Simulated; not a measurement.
# Cr3N2: a trial structure relaxed, part 4 of 4

Aim: relax Cr3N2 from this start, anti-A-type sesquioxide type (P-3m1, No. 164), and see where it ends.

DFT PBE, scalar-relativistic, plane waves, PAW.

## (6) Relaxation repeated

input.yaml

```yaml
crystal:
  lattice:
    - [2.8030498372, 0.0, 0.0]
    - [-1.4015249186, 2.4275123671, 0.0]
    - [0.0, 0.0, 6.7834641808]
  atoms:
    - { symbol: Cr, position: [0.0, 0.0, 0.0], spin: 2.19 }
    - { symbol: Cr, position: [0.3333333333, 0.6666666667, 0.6516959467], spin: 0.18 }
    - { symbol: Cr, position: [0.6666666667, 0.3333333333, 0.3483040533], spin: 0.18 }
    - { symbol: "N", position: [0.3333333333, 0.6666666667, 0.1844388537] }
    - { symbol: "N", position: [0.6666666667, 0.3333333333, 0.8155611463] }
basis:
  ecutwfc: 420
kpoints:
  mp_grid: { grid: [18, 18, 6] }
hamiltonian:
  xc: pbe
scf:
  occupations: { method: gaussian, width: 0.1 }
output:
  forces: true
  stress: true
  eigenvalues: true
  populations: true
magnetization:
  spin_polarized: true
relax:
  adjacent_minimum: "off"
  f_tol: 0.01
  max_steps: 80
  cell: { stress_tol: 0.05 }
```

Launch:

```sh
dft run input.yaml --threads 1 --pin off --max-ram 2560MiB --backend cpu --events-out ev --progress --plain --runs-dir out
```

What it wrote:

```text
Warning: RAYON_NUM_THREADS=1 ignored (pool sized by the plan → 1); use --threads N
Engine: dft, x86_64-unknown-linux-gnu
Pseudopotentials: kind: paw
Pseudopotential: Cr, paw, valence charge 14, recommended cutoff 420 eV (normal), Cr.paw
Pseudopotential: N, paw, valence charge 5, recommended cutoff 420 eV (normal), N.paw
Functional definition: PBE
  parameter kappa = 0.804
  parameter beta = 0.06672455060314922
  exchange = pbe_x(kappa = kappa, mu = beta*pi^2/3)
  correlation = pbe_c(beta = beta)
Crystal: 5 atoms, lattice volume = 46.158 Å³
Basis set: ecut = 420 eV, 899 PW (Γ), exchange–correlation on 40×40×96 points (8 copies of the dense FFT grid, shifted against one another)
Bands: 33, of which v1, the nominal top of the filled ones, is band 26 counted from 1 (25 counted from 0)
Symmetry: 12 space group operations
Space group: P-3m1 (ITA 164), of the structure as read, at distance tolerance 3.6e-5 Å
Magnetic group: BNS 164.85 (UNI 1315), of the structure as read, at distance tolerance 3.6e-5 Å
k-points: 202 of 1944
Non-local potential: Cr, projectors of the file, l = 0: 3, l = 1: 2, l = 2: 3, l = 3: 1
Non-local potential: N, projectors of the file, l = 0: 2, l = 1: 2, l = 2: 1
PAW form: soft (Blöchl's): semilocal exchange-correlation on the pseudo side does not see the compensation charge
PAW one-centre angular grid: Cr, 590 points (default); XC on 64 Gauss nodes
PAW one-centre angular grid: N, 110 points (default); XC on 64 Gauss nodes
Initial density: superposition of atomic densities (chi_scale 0.1, normalization cell, long waves kept (reshape's long-wave potential 0.75 eV rms))
Starting moments: Σ|m| = 2.55 μB on 3 of 5 sites
Initial wavefunctions: pseudopotential atomic-orbital guess
Functional: x = pbe(κ = 0.804, μ = 0.2195149727645171), c = pbe(β = 0.06672455060314922)
SCF iter   1: F=—  HF=-10908.392590 eV  |F-HF|=—  |Δ(HF+E_count)|=         —  Δρ=1.11e-1 (↑1.11e-1 ↓9.04e-2)  dr2=3.29e1  dr2_m=1.46e-1  M=2.016 μB ∫|m|=2.077 μB  β_m=0.30  ethr=3.10e-3  ⟨swp⟩=4.5  Hψ=42388  notcnv=0
Mixer restart at iter 1: flushing history
preconditioner: auto → Kerker (q_TF=auto, 2.783 Å⁻¹)  [metal: Δε(μ)=0.001 eV  Ē_g=7.881 eV  σ=0.100 eV  W_gap=0.01  n_scr=24 (ndim 8)  ℏωp=28.9 eV  f_vac=0.000  D(μ)=4.23/eV (n_scr^D=50)]
spin=Collinear: Kerker preconditioning applied to the charge; magnetization (m = ρ↑ − ρ↓) channel mixes plain (no charge-response kernel on spin).
SCF iter   2: F=—  HF=-10905.278563 eV  |F-HF|=—  |Δ(HF+E_count)|=    3.11e0  Δρ=4.73e-2 (↑4.64e-2 ↓4.73e-2)  dr2=1.40e1  dr2_m=3.60e-2  M=2.077 μB ∫|m|=2.207 μB  β_m=0.41  ethr=3.10e-3  ⟨swp⟩=3.0  Hψ=26974  notcnv=0  defer=576
SCF iter   3: F=—  HF=-10903.277540 eV  |F-HF|=—  |Δ(HF+E_count)|=    2.00e0  Δρ=2.67e-2 (↑2.67e-2 ↓2.22e-2)  dr2=4.67e0  dr2_m=5.09e-2  M=2.199 μB ∫|m|=2.331 μB  β_m=0.70  ethr=3.10e-3  ⟨swp⟩=3.3  Hψ=24355  notcnv=0  defer=562
SCF iter   4: F=—  HF=-10902.805615 eV  |F-HF|=—  |Δ(HF+E_count)|=   4.72e-1  Δρ=8.92e-3 (↑8.92e-3 ↓6.46e-3)  dr2=1.15e-1  dr2_m=6.14e-3  M=2.386 μB ∫|m|=2.492 μB  β_m=0.72  ethr=3.10e-3  ⟨swp⟩=2.3  Hψ=26806  notcnv=0  defer=527
SCF iter   5: F=—  HF=-10902.816073 eV  |F-HF|=—  |Δ(HF+E_count)|=         —  Δρ=2.79e-2 (↑2.79e-2 ↓8.62e-3)  dr2=4.01e-1  dr2_m=1.11e-1  M=2.661 μB ∫|m|=2.772 μB  β_m=0.72  ethr=2.21e-4  ⟨swp⟩=3.1  Hψ=26482  notcnv=0  defer=494
Mixer restart at iter 5: flushing history
SCF iter   6: F=—  HF=-10902.861758 eV  |F-HF|=—  |Δ(HF+E_count)|=   4.57e-2  Δρ=1.00e-2 (↑1.00e-2 ↓5.16e-3)  dr2=5.20e-2  dr2_m=3.75e-3  M=2.601 μB ∫|m|=2.743 μB  β_m=0.63  ethr=2.21e-4  ⟨swp⟩=3.5  Hψ=29182  notcnv=0  defer=496
SCF iter   7: F=—  HF=-10902.847297 eV  |F-HF|=—  |Δ(HF+E_count)|=   1.45e-2  Δρ=4.99e-3 (↑4.99e-3 ↓2.21e-3)  dr2=2.38e-2  dr2_m=3.84e-3  M=2.639 μB ∫|m|=2.781 μB  β_m=0.69  ethr=9.99e-5  ⟨swp⟩=2.2  Hψ=27113  notcnv=0  defer=585
SCF iter   8: F=—  HF=-10902.844841 eV  |F-HF|=—  |Δ(HF+E_count)|=   2.46e-3  Δρ=1.01e-3 (↑9.73e-4 ↓1.01e-3)  dr2=6.76e-4  dr2_m=1.10e-4  M=2.628 μB ∫|m|=2.785 μB  β_m=0.85  ethr=4.58e-5  ⟨swp⟩=2.1  Hψ=18922  notcnv=0  defer=585
SCF iter   9: F=—  HF=-10902.845708 eV  |F-HF|=—  |Δ(HF+E_count)|=   8.67e-4  Δρ=1.07e-3 (↑1.07e-3 ↓6.09e-4)  dr2=1.86e-3  dr2_m=3.64e-5  M=2.622 μB ∫|m|=2.785 μB  β_m=0.85  ethr=1.30e-6  ⟨swp⟩=2.0  Hψ=18205  notcnv=0  defer=585
SCF iter  10: F=—  HF=-10902.845834 eV  |F-HF|=—  |Δ(HF+E_count)|=   1.25e-4  Δρ=4.99e-4 (↑4.99e-4 ↓3.98e-4)  dr2=5.34e-4  dr2_m=3.07e-6  M=2.624 μB ∫|m|=2.789 μB  β_m=0.68  ethr=1.30e-6  ⟨swp⟩=2.0  Hψ=21394  notcnv=0  defer=585
SCF iter  11: F=—  HF=-10902.845791 eV  |F-HF|=—  |Δ(HF+E_count)|=   4.27e-5  Δρ=1.09e-4 (↑1.03e-4 ↓1.09e-4)  dr2=3.18e-5  dr2_m=7.62e-7  M=2.625 μB ∫|m|=2.789 μB  β_m=0.71  ethr=1.03e-6  ⟨swp⟩=2.0  Hψ=16797  notcnv=0  defer=584
SCF iter  12: F=—  HF=-10902.845821 eV  |F-HF|=—  |Δ(HF+E_count)|=   3.03e-5  Δρ=4.46e-5 (↑4.46e-5 ↓2.35e-5)  dr2=2.71e-6  dr2_m=2.87e-7  M=2.625 μB ∫|m|=2.790 μB  β_m=0.80  ethr=6.12e-8  ⟨swp⟩=1.8  Hψ=16294  notcnv=0  defer=584
SCF iter  13: F=—  HF=-10902.845821 eV  |F-HF|=—  |Δ(HF+E_count)|=   2.85e-7  Δρ=7.93e-6 (↑7.93e-6 ↓7.11e-6)  dr2=7.35e-8  dr2_m=8.15e-9  M=2.625 μB ∫|m|=2.790 μB  β_m=0.90  ethr=5.20e-9  ⟨swp⟩=2.0  Hψ=16040  notcnv=0  defer=584
SCF iter  14: F=-10902.845821 eV  HF=-10902.845821 eV  |F-HF|=2.00e-8  |Δ(HF+E_count)|=   2.58e-8  Δρ=3.31e-6 (↑3.09e-6 ↓3.31e-6)  dr2=2.31e-8  dr2_m=3.69e-10  M=2.625 μB ∫|m|=2.790 μB  ethr=1.41e-10  ⟨swp⟩=6.6  Hψ=46751  notcnv=0
the search or the solves at the SCF's close seem to have found levels that the self-consistency loop had missed (the run counts 1). By its estimate they hold under 1e-12 electrons; where the run keeps them, the occupations were computed again with them
SCF 1 converged in 14 iterations: F = -10902.845821 eV  dr2 = 2.31e-8
relax step   1: F+E_penalty+E_count = -10902.84582077 eV  Δ(F+E_penalty+E_count) = +0.000e0 eV  max|allowed force component| = 1.449e-2 eV/Å  Δτ_max = 0.0000 Å  P = -0.016 GPa  Ω = 46.158 Å³  (14 SCF iters, dr2 threshold 1.00e-7 eV, accepted)
[... 16 lines left out ...]
relax step   2: F+E_penalty+E_count = -10902.84581295 eV  Δ(F+E_penalty+E_count) = +7.820e-6 eV  max|allowed force component| = 4.995e-3 eV/Å  Δτ_max = 0.0006 Å  P = -0.033 GPa  Ω = 46.164 Å³  energy of the carried Pulay correction = -1.906e-5 eV  (9 SCF iters, dr2 threshold 1.31e-8 eV, accepted)
[... 12 lines left out ...]
relax step   3: F+E_penalty+E_count = -10902.84582702 eV  Δ(F+E_penalty+E_count) = -1.406e-5 eV  max|allowed force component| = 8.128e-4 eV/Å  Δτ_max = 0.0002 Å  P = -0.000 GPa  Ω = 46.160 Å³  energy of the carried Pulay correction = -7.555e-6 eV  (8 SCF iters, dr2 threshold 1.03e-8 eV, accepted)
[... 11 lines left out ...]
relax step   4: F+E_penalty+E_count = -10902.84583916 eV  Δ(F+E_penalty+E_count) = -1.214e-5 eV  max|allowed force component| = 7.921e-4 eV/Å  Δτ_max = 0.0000 Å  P = -0.000 GPa  Ω = 46.160 Å³  stress off target by 6.16e-4 GPa  SCF on the basis re-selected at this cell (its energy is not comparable with the rows above)  (6 SCF iters)
basis re-selected at this cell: Δ(F+E_penalty+E_count) = -1.214e-5 eV, ΔP = +0.000 GPa vs the last step (what re-selecting the basis moved, of the pressure what is left beyond the Pulay correction that the steps carried, after the strain that the cell walked since its last selection, with what the two solves' SCF thresholds leave and, on support functions, any second-order correction that the steps lacked; it is no measure of the basis error at this ecutwfc). This SCF's stress stands 6.16e-4 GPa from its target on what of the cell is left free (relax.cell.stress_tol is 5.00e-2 GPa) and its largest allowed force component is 7.92e-4 eV/Å (relax.f_tol is 1.00e-2 eV/Å): within both
SCF converged after 6 iterations
Magnetization: 2.6219 μB (27.3110 up, 24.6890 down)
Absolute magnetization: 2.7880 μB (∫|ρ↑−ρ↓|, with the PAW one-centre terms)
Spin contamination: 0.1389 ħ² per cell (⟨S²⟩ above its minimum at these occupations)
Per-site moments (μB) at R_I (Å): [(1.9858338210952402, 0.8437203681704266), (0.15523242756098043, 0.809772259311536), (0.15523242756098066, 0.8097722593115358), (-0.02711914307721279, 0.8097722593115358), (-0.02711914307721284, 0.809772259311536)]
Free energy (F): -10902.845839 eV
Harris-Foulkes:  -10902.845839 eV  (|F-HF|=3.82e-11)
Internal energy: -10902.830626 eV  (E = F + TS)
E sigma→0 (E₀):  -10902.838233 eV
Entropy (-TS):   -0.015213 eV (-3.043 meV/atom)
Fermi energy:    18.340394 eV
--- Per-component energies (eV) ---
  E_band       = -417.727395
  E_kinetic    = 1293.914204
  E_local      = -3991.401521  (includes V_loc(G=0)·N_el)
  E_nonlocal   = 329.504824
  E_hartree    = 1697.922581
  E_xc         = -540.238914
  E_vxc        = -688.931118  (∫ρ·V_xc dr)
  E_paw        = -3840.368948  (= ΣΔE_a)
  E_vpaw       = -756.660238  (= ΣTr[D̂ρ^β])
  E_aug_tail   = 0.001244  (compensation charges beyond the density's cutoff)
  E_ewald      = -5852.164097
  E_smearing   = -0.015213  (= −TS)
  E_closure    = 0.000000  (closes the sum)
  Σ components = -10902.845839   (vs F -10902.845839, Δ=0.00e0)
--- Forces (eV/Å), atoms counted from 1 ---
  atom   1  Cr     0.00000000     0.00000000     0.00000000
  atom   2  Cr    -0.00000000    -0.00000000     0.00047945
  atom   3  Cr     0.00000000     0.00000000    -0.00047945
  atom   4  N     -0.00000000    -0.00000000     0.00079207
  atom   5  N      0.00000000     0.00000000    -0.00079207
  max |Σ_I F_I| component: 2.31e-18 eV/Å
--- Stress (GPa, compression-positive) ---
       -0.000549       0.000000       0.000000
        0.000000      -0.000549      -0.000000
        0.000000      -0.000000       0.000616
  P = ⅓ Tr σ = -0.0002 GPa (-0.002 kbar)
--- Band table (eV; the first three rows and the last of 404) ---
  k-point 0 ↑: bands = ["-54.9473", "-53.8229", "-53.7584", "-26.4455", "-26.1489", "-26.1489", "-25.2825", "-25.0543", "-25.0543", "-24.9979", "-24.9979", "-24.9693", "0.4624", "1.7711", "9.5305", "12.4929", "12.8631", "12.8631", "14.1525", "14.1525", "15.0182", "16.2648", "16.2648", "16.7914", "17.6457", "17.6457", "17.7629", "17.7629", "18.4445", "18.5693", "18.5693", "19.0920", "20.1678"]
[... 3 lines left out ...]
--- Relaxed structure (3 steps of the walk, 3 accepted, 1 SCFs on fresh bases) ---
  F+E_penalty+E_count = -10902.84583916 eV   max|allowed force component| = 7.921e-4 eV/Å   (the final SCF, on the basis selected at the relaxed cell)
  cell:  # Å, volume = 46.1601 Å³
    - [2.8034640248799967, -8.026423992801607e-34, 6.019817994601205e-34]
    - [-1.4017320124399983, 2.4278710641418466, -3.428980085420064e-33]
    - [2.4280231719563433e-34, -7.041267198673396e-33, 6.781814606590949]
  atoms:
    - { symbol: Cr, position: [5.081000968456314e-35, 2.0784797174600871e-35, -1.1090445301614914e-37] }
    - { symbol: Cr, position: [0.3333333333333334, 0.6666666666666669, 0.6518153832025794] }
    - { symbol: Cr, position: [0.6666666666666667, 0.3333333333333334, 0.3481846167974208] }
    - { symbol: N, position: [0.3333333333333334, 0.6666666666666669, 0.18439233962244284] }
    - { symbol: N, position: [0.6666666666666667, 0.3333333333333334, 0.8156076603775574] }
--- Löwdin populations: 5 sites ---
  site symbol       q [e]    m [muB]
     0     Cr     13.2305     2.3209
     1     Cr     13.5825     0.1838
     2     Cr     13.5825     0.1838
     3      N      5.6823    -0.0346
     4      N      5.6823    -0.0346
  spilling = 0.004614 (of n_electrons = 52.000000)
```

Run time: 93 s. Hardware: 1 thread of Intel Xeon 6975P-C (Granite Rapids), shared host; peak memory 0.76 GiB.

Step by step:

| step | energy from step 1 (eV/cell) | largest force component (eV/Å) | pressure (GPa) | volume (Å³) |
| --- | --- | --- | --- | --- |
| 1 | 0.0000 | 0.0145 | -0.02 | 46.16 |
| 2 | 0.0000 | 0.0050 | -0.03 | 46.16 |
| 3 | 0.0000 | 0.0008 | 0.00 | 46.16 |
| 4 | 0.0000 | 0.0008 | 0.00 | 46.16 |

Step 1 is the start. Step 4 repeats the geometry before it on a plane-wave basis chosen anew for that cell, so its energy need not be comparable with the rows above.

|  | before | after | change |
| --- | --- | --- | --- |
| a (Å) | 2.803 | 2.803 | 0.0 % |
| b (Å) | 2.803 | 2.803 | 0.0 % |
| c (Å) | 6.783 | 6.782 | 0.0 % |
| volume (Å³/atom) | 9.23 | 9.23 | 0.0 % |
| shortest distance (Å) | 1.963 | 1.963 | 0.0 % |
| space group (0.01 Å) | P-3m1 | P-3m1 | same |

The run keeps the 12 symmetry operations of the start, so it could not have lowered the symmetry.

By site:

| atom | moment in the atom's sphere (μB) | Löwdin electrons |
| --- | --- | --- |
| Cr1 | 1.99 | 13.23 |
| Cr2 | 0.16 | 13.58 |
| Cr3 | 0.16 | 13.58 |
| N4 | -0.03 | 5.68 |
| N5 | -0.03 | 5.68 |

The Löwdin counts miss 0.24 of the 52 electrons, which the atomic orbitals do not span, so they are no charges.

## (7) Results

What follows sums up all 4 parts. Changes of volume or cell count from the first structure of part 1.

Formation energies count from the elements, computed with the same settings in runs not shown here.

```
                          quantity                                                                       value
                              cell  a = 2.803 Å, b = 2.803 Å, c = 6.782 Å, α = 90.00°, β = 90.00°, γ = 120.00°
                       space group                                                             P-3m1 (No. 164)
                            volume                                                                9.23 Å³/atom
                   gap on the mesh                                                                none (metal)
formation energy from the elements                                                              -0.313 eV/atom
                    largest moment                                                                     1.99 μB
```

In words: The space group stayed P-3m1, and from the first guess the volume went from 8.96 to 9.23 Å³/atom. With -0.31 eV/atom it lies under the elements, which doesn't yet make it stable against other compounds of them.
